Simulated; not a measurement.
# In2Cl: structure types compared, part 3 of 4

2 trial structures of In2Cl are relaxed, then compared.

DFT PBE, scalar-relativistic, plane waves, PAW.

### Step 8. Coarse relaxation (candidate B)

File input.yaml:

```yaml
crystal:
  lattice:
    - [1.9443129481, 1.122549604, 5.8723224834]
    - [-1.9443129481, 1.122549604, 5.8723224834]
    - [0.0, -2.2450992079, 5.8723224834]
  atoms:
    - { symbol: In, position: [0.75, 0.75, 0.75] }
    - { symbol: In, position: [0.25, 0.25, 0.25] }
    - { symbol: Cl, position: [0.0, 0.0, 0.0] }
basis:
  ecutwfc: 420
kpoints:
  mp_grid: { grid: [6, 6, 6] }
hamiltonian:
  xc: pbe
scf:
  occupations: { method: gaussian, width: 0.1 }
  lower_state_search: "off"
output:
  forces: true
  stress: true
  eigenvalues: true
relax:
  adjacent_minimum: "off"
  f_tol: 0.04
  max_steps: 70
  cell: { stress_tol: 0.4 }
```

Command:

```sh
$ dft run input.yaml --threads 1 --pin off --max-ram 2560MiB --backend cpu --events-out ev --progress --plain --runs-dir out
```

Log:

```text
Warning: RAYON_NUM_THREADS=1 ignored (pool sized by the plan → 1); use --threads N
basis.fft_grid_basis auto: the FFT boxes are laid along the combinations [[1, 0, -1], [0, 1, -1], [0, 0, 1]] of the cell's own vectors, 3.889, 3.889 and 6.287 Å long. The dense box has 27×27×45 points. Along the cell's own vectors, as sized, it would have 45×45×45, 2.78 times as many. Of the 12 symmetry operations that the crystal satisfies within crystal.symmetry.tolerance (time reversal apart; of a slab, those that keep its plane) the dense box along the cell's own vectors carries 12, and the one as laid loses 8 of those. basis.fft_grid_basis: typed keeps the cell's own vectors: state it where this run's energies or levels are differenced outside the engine with another run's, or held beside a run that keeps those vectors.
Engine: dft, aarch64-unknown-linux-gnu
Pseudopotentials: kind: paw
Pseudopotential: In, paw, valence charge 13, recommended cutoff 420 eV (normal), In.paw
Pseudopotential: Cl, paw, valence charge 7, recommended cutoff 420 eV (normal), Cl.paw
Functional definition: PBE
  parameter kappa = 0.804
  parameter beta = 0.06672455060314922
  exchange = pbe_x(kappa = kappa, mu = beta*pi^2/3)
  correlation = pbe_c(beta = beta)
Crystal: 3 atoms, lattice volume = 76.901 Å³
Basis set: ecut = 420 eV, 1507 PW (Γ), FFT grids on a1−a3, a2−a3, a3, exchange–correlation on 54×54×90 points (8 copies of the dense FFT grid, shifted against one another)
Bands: 21, of which v1, the nominal top of the filled ones, is band 17 counted from 1 (16 counted from 0)
Symmetry: 12 space group operations
Space group: R-3m (ITA 166), of the structure as read, at distance tolerance 4.3e-5 Å
k-points: 32 of 216
Non-local potential: In, projectors of the file, l = 0: 2, l = 1: 2, l = 2: 2, l = 3: 2
Non-local potential: Cl, projectors of the file, l = 0: 2, l = 1: 2, l = 2: 2
PAW form: soft (Blöchl's): semilocal exchange-correlation on the pseudo side does not see the compensation charge
PAW one-centre angular grid: In, 590 points (default); XC on 64 Gauss nodes
PAW one-centre angular grid: Cl, 110 points (default); XC on 64 Gauss nodes
Initial density: superposition of atomic densities (neutral atoms: chi_scale 0, normalization atom), corrected by the library's trained network
Initial wavefunctions: pseudopotential atomic-orbital guess
Functional: x = pbe(κ = 0.804, μ = 0.2195149727645171), c = pbe(β = 0.06672455060314922)
SCF iter   1: F=—  HF=-12274.626480 eV  |F-HF|=—  |Δ(HF+E_count)|=         —  Δρ=3.04e-3  dr2=2.70e-2  ethr=1.77e-3  ⟨swp⟩=6.5  Hψ=3245  notcnv=0
preconditioner: auto → Kerker (q_TF=auto, 2.369 Å⁻¹)  [metal: Δε(μ)=0.091 eV  Ē_g=14.534 eV  σ=0.100 eV  W_gap=0.45  n_scr=22 (ndim 8)  ℏωp=24.3 eV  f_vac=0.000  D(μ)=1.55/eV (n_scr^D=8)]
SCF iter   2: F=—  HF=-12274.622522 eV  |F-HF|=—  |Δ(HF+E_count)|=   3.96e-3  Δρ=1.69e-3  dr2=1.01e-2  ethr=8.17e-5  ⟨swp⟩=1.0  Hψ=930  notcnv=0
SCF iter   3: F=—  HF=-12274.620716 eV  |F-HF|=—  |Δ(HF+E_count)|=   1.81e-3  Δρ=6.43e-4  dr2=1.26e-3  ethr=3.07e-5  ⟨swp⟩=2.6  Hψ=1080  notcnv=0
SCF iter   4: F=—  HF=-12274.620473 eV  |F-HF|=—  |Δ(HF+E_count)|=   2.42e-4  Δρ=3.06e-4  dr2=9.64e-5  ethr=3.83e-6  ⟨swp⟩=2.8  Hψ=1181  notcnv=0
SCF iter   5: F=—  HF=-12274.620460 eV  |F-HF|=—  |Δ(HF+E_count)|=   1.30e-5  Δρ=1.20e-4  dr2=1.11e-5  ethr=2.92e-7  ⟨swp⟩=3.0  Hψ=1160  notcnv=0
SCF iter   6: F=—  HF=-12274.620464 eV  |F-HF|=—  |Δ(HF+E_count)|=   3.77e-6  Δρ=2.81e-5  dr2=7.31e-7  ethr=3.36e-8  ⟨swp⟩=3.0  Hψ=1173  notcnv=0
SCF iter   7: F=-12274.620464 eV  HF=-12274.620464 eV  |F-HF|=2.24e-8  |Δ(HF+E_count)|=   2.36e-7  Δρ=5.85e-6  dr2=3.68e-8  ethr=3.03e-10  ⟨swp⟩=6.9  Hψ=3159  notcnv=0
SCF 1 converged in 7 iterations: F = -12274.620464 eV  dr2 = 3.68e-8
relax step   1: F+E_penalty+E_count = -12274.62046416 eV  Δ(F+E_penalty+E_count) = +0.000e0 eV  max|allowed force component| = 2.760e0 eV/Å  Δτ_max = 0.0000 Å  P = +13.872 GPa  Ω = 76.901 Å³  (7 SCF iters, dr2 threshold 1.00e-7 eV, accepted)
Crystal: 3 atoms, lattice volume = 82.150 Å³
Basis set: ecut = 420 eV, 1635 PW (Γ), FFT grids on a1−a3, a2−a3, a3, exchange–correlation on 54×54×90 points (8 copies of the dense FFT grid, shifted against one another)
Initial density: handed on by an earlier stage of this run
Initial wavefunctions: those handed on with the density
iter 1 solved again at ethr=2.33e-4 eV; its pass at ethr=3.10e-3 eV (dr2=7.68e-2 eV) is discarded
SCF iter   1: F=—  HF=-12275.773094 eV  |F-HF|=—  |Δ(HF+E_count)|=         —  Δρ=8.39e-3  dr2=7.70e-2  ethr=2.33e-4  ⟨swp⟩=1.0  Hψ=4343  notcnv=0
preconditioner: auto → Resta (q_TF=auto, 2.344 Å⁻¹)  ε∞=3.7  [insulator: Δε(μ)=0.218 eV  Ē_g=14.293 eV  σ=0.100 eV  W_gap=0.72  n_scr=22 (ndim 8)  ℏωp=23.5 eV  f_vac=0.000  D(μ)=1.37/eV (n_scr^D=2)  ε∞_Penn≈3.7]
SCF iter   2: F=—  HF=-12275.750393 eV  |F-HF|=—  |Δ(HF+E_count)|=   2.27e-2  Δρ=3.44e-3  dr2=1.07e-2  ethr=2.33e-4  ⟨swp⟩=2.8  Hψ=1276  notcnv=0
SCF iter   3: F=—  HF=-12275.747510 eV  |F-HF|=—  |Δ(HF+E_count)|=   2.88e-3  Δρ=1.10e-3  dr2=1.02e-3  ethr=3.24e-5  ⟨swp⟩=2.7  Hψ=1188  notcnv=0
SCF iter   4: F=—  HF=-12275.747475 eV  |F-HF|=—  |Δ(HF+E_count)|=   3.53e-5  Δρ=1.92e-4  dr2=4.49e-5  ethr=3.10e-6  ⟨swp⟩=2.1  Hψ=1198  notcnv=0
SCF iter   5: F=—  HF=-12275.747477 eV  |F-HF|=—  |Δ(HF+E_count)|=   2.15e-6  Δρ=6.75e-5  dr2=5.47e-6  ethr=1.36e-7  ⟨swp⟩=2.1  Hψ=1043  notcnv=0
SCF iter   6: F=—  HF=-12275.747480 eV  |F-HF|=—  |Δ(HF+E_count)|=   2.79e-6  Δρ=1.82e-5  dr2=3.21e-7  ethr=1.66e-8  ⟨swp⟩=2.0  Hψ=846  notcnv=0
SCF iter   7: F=-12275.747480 eV  HF=-12275.747480 eV  |F-HF|=3.75e-9  |Δ(HF+E_count)|=   1.91e-7  Δρ=4.13e-6  dr2=1.71e-8  ethr=9.09e-10  ⟨swp⟩=5.2  Hψ=2717  notcnv=0
SCF 2 converged in 7 iterations: F = -12275.747480 eV  dr2 = 1.71e-8
relax step   2: F+E_penalty+E_count = -12275.74748016 eV  Δ(F+E_penalty+E_count) = -1.127e0 eV  max|allowed force component| = 1.472e0 eV/Å  Δτ_max = 0.1949 Å  P = +5.734 GPa  Ω = 82.150 Å³  energy of the carried Pulay correction = -1.216e-3 eV  (7 SCF iters, dr2 threshold 3.00e-7 eV, accepted)
Crystal: 3 atoms, lattice volume = 84.136 Å³
Basis set: ecut = 420 eV, 1671 PW (Γ), FFT grids on a1−a3, a2−a3, a3, exchange–correlation on 54×54×90 points (8 copies of the dense FFT grid, shifted against one another)
iter 1 solved again at ethr=2.70e-4 eV; its pass at ethr=3.10e-3 eV (dr2=8.92e-2 eV) is discarded
SCF iter   1: F=—  HF=-12276.213259 eV  |F-HF|=—  |Δ(HF+E_count)|=         —  Δρ=8.94e-3  dr2=8.91e-2  ethr=2.70e-4  ⟨swp⟩=1.0  Hψ=4180  notcnv=0
preconditioner: auto → Kerker (q_TF=auto, 2.334 Å⁻¹)  [metal: Δε(μ)=0.015 eV  Ē_g=14.247 eV  σ=0.100 eV  W_gap=0.08  n_scr=22 (ndim 8)  ℏωp=23.3 eV  f_vac=0.005  D(μ)=0.91/eV (n_scr^D=2)]
SCF iter   2: F=—  HF=-12276.188996 eV  |F-HF|=—  |Δ(HF+E_count)|=   2.43e-2  Δρ=4.34e-3  dr2=2.17e-2  ethr=2.70e-4  ⟨swp⟩=2.9  Hψ=1245  notcnv=0
preconditioner: auto → Resta (q_TF=auto, 2.334 Å⁻¹)  ε∞=3.7  [insulator: Δε(μ)=0.218 eV  Ē_g=14.247 eV  σ=0.100 eV  W_gap=0.54  n_scr=22 (ndim 8)  ℏωp=23.3 eV  f_vac=0.004  D(μ)=0.91/eV (n_scr^D=2)  ε∞_Penn≈3.7]
SCF iter   3: F=—  HF=-12276.182295 eV  |F-HF|=—  |Δ(HF+E_count)|=   6.70e-3  Δρ=9.09e-4  dr2=8.79e-4  ethr=6.58e-5  ⟨swp⟩=2.2  Hψ=1124  notcnv=0
SCF iter   4: F=—  HF=-12276.182360 eV  |F-HF|=—  |Δ(HF+E_count)|=   6.50e-5  Δρ=1.76e-4  dr2=3.37e-5  ethr=2.66e-6  ⟨swp⟩=2.8  Hψ=1186  notcnv=0
SCF iter   5: F=—  HF=-12276.182376 eV  |F-HF|=—  |Δ(HF+E_count)|=   1.56e-5  Δρ=7.09e-5  dr2=8.13e-6  ethr=1.02e-7  ⟨swp⟩=2.0  Hψ=1156  notcnv=0
SCF iter   6: F=-12276.182376 eV  HF=-12276.182376 eV  |F-HF|=2.68e-7  |Δ(HF+E_count)|=   2.92e-7  Δρ=1.78e-5  dr2=2.90e-7  ethr=9.09e-10  ⟨swp⟩=4.3  Hψ=3154  notcnv=0
SCF 3 converged in 6 iterations: F = -12276.182376 eV  dr2 = 2.90e-7
relax step   3: F+E_penalty+E_count = -12276.18237624 eV  Δ(F+E_penalty+E_count) = -4.349e-1 eV  max|allowed force component| = 2.109e-1 eV/Å  Δτ_max = 0.1947 Å  P = +2.526 GPa  Ω = 84.136 Å³  energy of the carried Pulay correction = -1.644e-3 eV  (6 SCF iters, dr2 threshold 3.00e-7 eV, accepted)
[... from here on, the SCF cycles and remarks between the steps are left out ...]
relax step   4: F+E_penalty+E_count = -12276.26227239 eV  Δ(F+E_penalty+E_count) = -7.990e-2 eV  max|allowed force component| = 9.051e-2 eV/Å  Δτ_max = 0.0294 Å  P = +0.654 GPa  Ω = 87.702 Å³  energy of the carried Pulay correction = -2.370e-3 eV  (6 SCF iters, dr2 threshold 3.00e-7 eV, accepted)
relax step   5: F+E_penalty+E_count = -12276.29505512 eV  Δ(F+E_penalty+E_count) = -3.278e-2 eV  max|allowed force component| = 8.730e-2 eV/Å  Δτ_max = 0.0160 Å  P = -0.677 GPa  Ω = 90.380 Å³  energy of the carried Pulay correction = -2.884e-3 eV  (6 SCF iters, dr2 threshold 3.00e-7 eV, accepted)
relax step   6: F+E_penalty+E_count = -12276.31295572 eV  Δ(F+E_penalty+E_count) = -1.790e-2 eV  max|allowed force component| = 1.247e-1 eV/Å  Δτ_max = 0.0077 Å  P = -1.256 GPa  Ω = 90.082 Å³  energy of the carried Pulay correction = -2.828e-3 eV  (7 SCF iters, dr2 threshold 3.00e-7 eV, accepted)
relax step   7: F+E_penalty+E_count = -12276.34766535 eV  Δ(F+E_penalty+E_count) = -3.471e-2 eV  max|allowed force component| = 1.063e-1 eV/Å  Δτ_max = 0.0257 Å  P = -1.776 GPa  Ω = 86.851 Å³  energy of the carried Pulay correction = -2.201e-3 eV  (7 SCF iters, dr2 threshold 3.00e-7 eV, accepted)
relax step   8: F+E_penalty+E_count = -12276.37750718 eV  Δ(F+E_penalty+E_count) = -2.984e-2 eV  max|allowed force component| = 5.905e-2 eV/Å  Δτ_max = 0.0079 Å  P = +0.660 GPa  Ω = 79.679 Å³  energy of the carried Pulay correction = -6.606e-4 eV  (7 SCF iters, dr2 threshold 3.00e-7 eV, accepted)
relax step   9: F+E_penalty+E_count = -12276.38079661 eV  Δ(F+E_penalty+E_count) = -3.289e-3 eV  max|allowed force component| = 9.724e-3 eV/Å  Δτ_max = 0.0016 Å  P = +0.114 GPa  Ω = 80.608 Å³  energy of the carried Pulay correction = -8.728e-4 eV  (6 SCF iters, dr2 threshold 3.00e-7 eV, accepted)
relax step  10: F+E_penalty+E_count = -12276.40386821 eV  Δ(F+E_penalty+E_count) = -2.307e-2 eV  max|allowed force component| = 1.020e-2 eV/Å  Δτ_max = 0.0000 Å  P = +0.614 GPa  Ω = 80.608 Å³  stress off target by 1.68e0 GPa  SCF on the basis re-selected at this cell (its energy is not comparable with the rows above)  (5 SCF iters)
relax step  11: F+E_penalty+E_count = -12276.41512645 eV  Δ(F+E_penalty+E_count) = -1.126e-2 eV  max|allowed force component| = 9.155e-3 eV/Å  Δτ_max = 0.0097 Å  P = +0.133 GPa  Ω = 81.381 Å³  energy of the carried Pulay correction = -1.437e-4 eV  (7 SCF iters, dr2 threshold 3.00e-7 eV, accepted)
relax step  12: F+E_penalty+E_count = -12276.41384961 eV  Δ(F+E_penalty+E_count) = +1.277e-3 eV  max|allowed force component| = 1.341e-2 eV/Å  Δτ_max = 0.0146 Å  P = +0.394 GPa  Ω = 78.931 Å³  energy of the carried Pulay correction = +3.028e-4 eV  (7 SCF iters, dr2 threshold 3.00e-7 eV, rejected (line search))
relax step  13: F+E_penalty+E_count = -12276.42040465 eV  Δ(F+E_penalty+E_count) = -5.278e-3 eV  max|allowed force component| = 1.493e-2 eV/Å  Δτ_max = 0.0131 Å  P = -0.000 GPa  Ω = 81.165 Å³  energy of the carried Pulay correction = -1.076e-4 eV  (8 SCF iters, accepted)
Basis set: ecut = 420 eV, 1573 PW (Γ), FFT grids on a1−a3, a2−a3, a3, exchange–correlation on 48×48×108 points (8 copies of the dense FFT grid, shifted against one another)
iter 1 solved again at ethr=3.08e-7 eV; its pass at ethr=3.10e-3 eV (dr2=1.02e-4 eV) is discarded
SCF iter   1: F=—  HF=-12276.420492 eV  |F-HF|=—  |Δ(HF+E_count)|=         —  Δρ=4.12e-5  dr2=2.21e-7  ethr=3.08e-7  ⟨swp⟩=2.8  Hψ=4771  notcnv=0
preconditioner: auto → Kerker (q_TF=auto, 2.348 Å⁻¹)  [metal: Δε(μ)=0.084 eV  Ē_g=14.342 eV  σ=0.100 eV  W_gap=0.44  n_scr=22 (ndim 8)  ℏωp=23.7 eV  f_vac=0.000  D(μ)=1.13/eV (n_scr^D=2)]
SCF iter   2: F=—  HF=-12276.420492 eV  |F-HF|=—  |Δ(HF+E_count)|=   3.20e-7  Δρ=2.17e-5  dr2=5.99e-8  ethr=6.68e-10  ⟨swp⟩=2.1  Hψ=1191  notcnv=0
SCF iter   3: F=—  HF=-12276.420493 eV  |F-HF|=—  |Δ(HF+E_count)|=   2.68e-7  Δρ=3.33e-6  dr2=1.93e-9  ethr=1.81e-10  ⟨swp⟩=2.0  Hψ=1155  notcnv=0
SCF iter   4: F=-12276.420493 eV  HF=-12276.420493 eV  |F-HF|=4.91e-11  |Δ(HF+E_count)|=   3.82e-9  Δρ=3.76e-7  dr2=1.17e-10  ethr=5.82e-12  ⟨swp⟩=4.4  Hψ=2552  notcnv=0
SCF 14 converged in 4 iterations: F = -12276.420493 eV  dr2 = 1.17e-10
relax step  14: F+E_penalty+E_count = -12276.42049256 eV  Δ(F+E_penalty+E_count) = -8.792e-5 eV  max|allowed force component| = 1.493e-2 eV/Å  Δτ_max = 0.0000 Å  P = -0.003 GPa  Ω = 81.165 Å³  stress off target by 1.92e-1 GPa  SCF on the basis re-selected at this cell (its energy is not comparable with the rows above)  (4 SCF iters)
basis re-selected at this cell: Δ(F+E_penalty+E_count) = -8.792e-5 eV, ΔP = -0.002 GPa vs the last step (what re-selecting the basis moved, of the pressure what is left beyond the Pulay correction that the steps carried, after the strain that the cell walked since its last selection, with what the two solves' SCF thresholds leave and, on support functions, any second-order correction that the steps lacked; it is no measure of the basis error at this ecutwfc). The dense FFT grid was sized anew with the basis: this SCF ran on 24×24×54 points, the steps before it on 25×25×50, so part of this shift can come from that change (see relax.cell in the input reference). This SCF's stress stands 1.92e-1 GPa from its target on what of the cell is left free (relax.cell.stress_tol is 4.00e-1 GPa) and its largest allowed force component is 1.49e-2 eV/Å (relax.f_tol is 4.00e-2 eV/Å): within both
SCF converged after 4 iterations
Free energy (F): -12276.420493 eV
Harris-Foulkes:  -12276.420493 eV  (|F-HF|=4.91e-11)
Internal energy: -12276.414836 eV  (E = F + TS)
E sigma→0 (E₀):  -12276.417664 eV
Entropy (-TS):   -0.005656 eV (-1.885 meV/atom)
Fermi energy:    7.826302 eV
--- Per-component energies (eV) ---
  E_band       = -109.604997
  E_kinetic    = 640.288772
  E_local      = -2568.499128  (includes V_loc(G=0)·N_el)
  E_nonlocal   = 760.919177
  E_hartree    = 984.868308
  E_xc         = -538.312479
  E_vxc        = -320.596291  (∫ρ·V_xc dr)
  E_paw        = -8961.559713  (= ΣΔE_a)
  E_vpaw       = -591.454553  (= ΣTr[D̂ρ^β])
  E_aug_tail   = 0.000144  (compensation charges beyond the density's cutoff)
  E_ewald      = -2594.119917
  E_smearing   = -0.005656  (= −TS)
  E_closure    = 0.000000  (closes the sum)
  Σ components = -12276.420493   (vs F -12276.420493, Δ=0.00e0)
--- Forces (eV/Å), atoms counted from 1 ---
  atom   1  In     0.00000000     0.00000000     0.01493447
  atom   2  In    -0.00000000    -0.00000000    -0.01493447
  atom   3  Cl     0.00000000     0.00000000     0.00000000
  max |Σ_I F_I| component: 9.25e-18 eV/Å
--- Stress (GPa, compression-positive) ---
       -0.100039      -0.000000       0.000000
       -0.000000      -0.100039       0.000000
        0.000000       0.000000       0.192264
  P = ⅓ Tr σ = -0.0026 GPa (-0.026 kbar)
--- Band table (eV; the first three rows and the last of 32) ---
  k-point 0: bands = ["-8.2127", "-6.9551", "-6.9195", "-6.9100", "-6.9100", "-6.9076", "-6.9076", "-6.8349", "-6.8349", "-6.7767", "-6.7767", "0.1738", "0.6182", "5.2437", "5.2437", "5.8982", "7.7741", "14.2436", "14.4752", "14.6080", "14.6080"]
  k-point 1: bands = ["-8.1079", "-6.9530", "-6.9238", "-6.9074", "-6.8900", "-6.8801", "-6.8680", "-6.8558", "-6.8313", "-6.7764", "-6.7619", "0.5216", "1.0854", "4.3661", "5.0873", "5.9183", "8.6225", "11.7580", "13.5130", "13.5548", "13.9503"]
  k-point 2: bands = ["-7.8988", "-6.9904", "-6.9426", "-6.9240", "-6.8909", "-6.8810", "-6.8083", "-6.7967", "-6.7664", "-6.7615", "-6.6924", "1.5747", "2.0632", "3.4931", "4.7988", "5.8023", "8.3234", "9.4796", "10.3588", "12.1743", "13.1694"]
  k-point 31: bands = ["-8.2067", "-6.9408", "-6.9387", "-6.9087", "-6.9087", "-6.9072", "-6.9072", "-6.8362", "-6.8362", "-6.7772", "-6.7772", "-0.5551", "2.6438", "3.3448", "5.2427", "5.2427", "10.3031", "11.8195", "15.2583", "15.2583", "15.2624"]
--- Relaxed structure (12 steps of the walk, 11 accepted, 2 SCFs on fresh bases) ---
  F+E_penalty+E_count = -12276.42049256 eV   max|allowed force component| = 1.493e-2 eV/Å   (the final SCF, on the basis selected at the relaxed cell)
  cell:  # Å, volume = 81.1651 Å³
    - [1.7771284270067522, 1.0260255757379406, 7.418923700073952]
    - [-1.7771284270067522, 1.0260255757379406, 7.418923700073952]
    - [3.854920808685511e-17, -2.0520511514127135, 7.418923700082688]
  atoms:
    - { symbol: In, position: [0.7693266518375356, 0.7693266518375355, 0.7693266518375356] }
    - { symbol: In, position: [0.2306733481624642, 0.2306733481624642, 0.2306733481624642] }
    - { symbol: Cl, position: [-4.923445198655125e-20, -4.9234451986550796e-20, -4.923445197171873e-20] }
```

Run time: 43 s. Hardware: 1 thread of Arm Neoverse V2, shared host; peak memory 0.36 GiB.

Relaxation path:

| step | energy from step 1 (eV/cell) | largest force component (eV/Å) | pressure (GPa) | volume (Å³) |
| --- | --- | --- | --- | --- |
| 1 | 0.0000 | 2.7598 | 13.87 | 76.90 |
| 2 | -1.1270 | 1.4722 | 5.73 | 82.15 |
| 3 | -1.5619 | 0.2109 | 2.53 | 84.14 |
| 4 | -1.6418 | 0.0905 | 0.65 | 87.70 |
| 5 | -1.6746 | 0.0873 | -0.68 | 90.38 |
| 6 | -1.6925 | 0.1246 | -1.26 | 90.08 |
| 7 | -1.7272 | 0.1063 | -1.78 | 86.85 |
| 8 | -1.7570 | 0.0591 | 0.66 | 79.68 |
| 9 | -1.7603 | 0.0097 | 0.11 | 80.61 |
| 10 | -1.7834 | 0.0102 | 0.61 | 80.61 |
| 11 | -1.7947 | 0.0092 | 0.13 | 81.38 |
| 12 | -1.7934 | 0.0134 | 0.39 | 78.93 |
| 13 | -1.7999 | 0.0149 | 0.00 | 81.17 |
| 14 | -1.8000 | 0.0149 | 0.00 | 81.17 |

Step 1 is the start. Steps 10, 14 each repeat the geometry before them on a plane-wave basis chosen anew, so the energy can jump there without any move. Step 12 was tried and not accepted.

Lengths and angles in the start's conventional setting:

|  | before | after | change |
| --- | --- | --- | --- |
| a (Å) | 3.889 | 3.554 | -8.6 % |
| b (Å) | 3.889 | 3.554 | -8.6 % |
| c (Å) | 17.617 | 22.257 | +26.3 % |
| volume (Å³/atom) | 25.63 | 27.06 | +5.5 % |
| shortest distance (Å) | 2.682 | 3.071 | +14.5 % |
| space group (0.01 Å) | R-3m | R-3m | same |

The run keeps the 12 symmetry operations of the start, so it could not have lowered the symmetry.

(Part 3 of 4 ends here.)
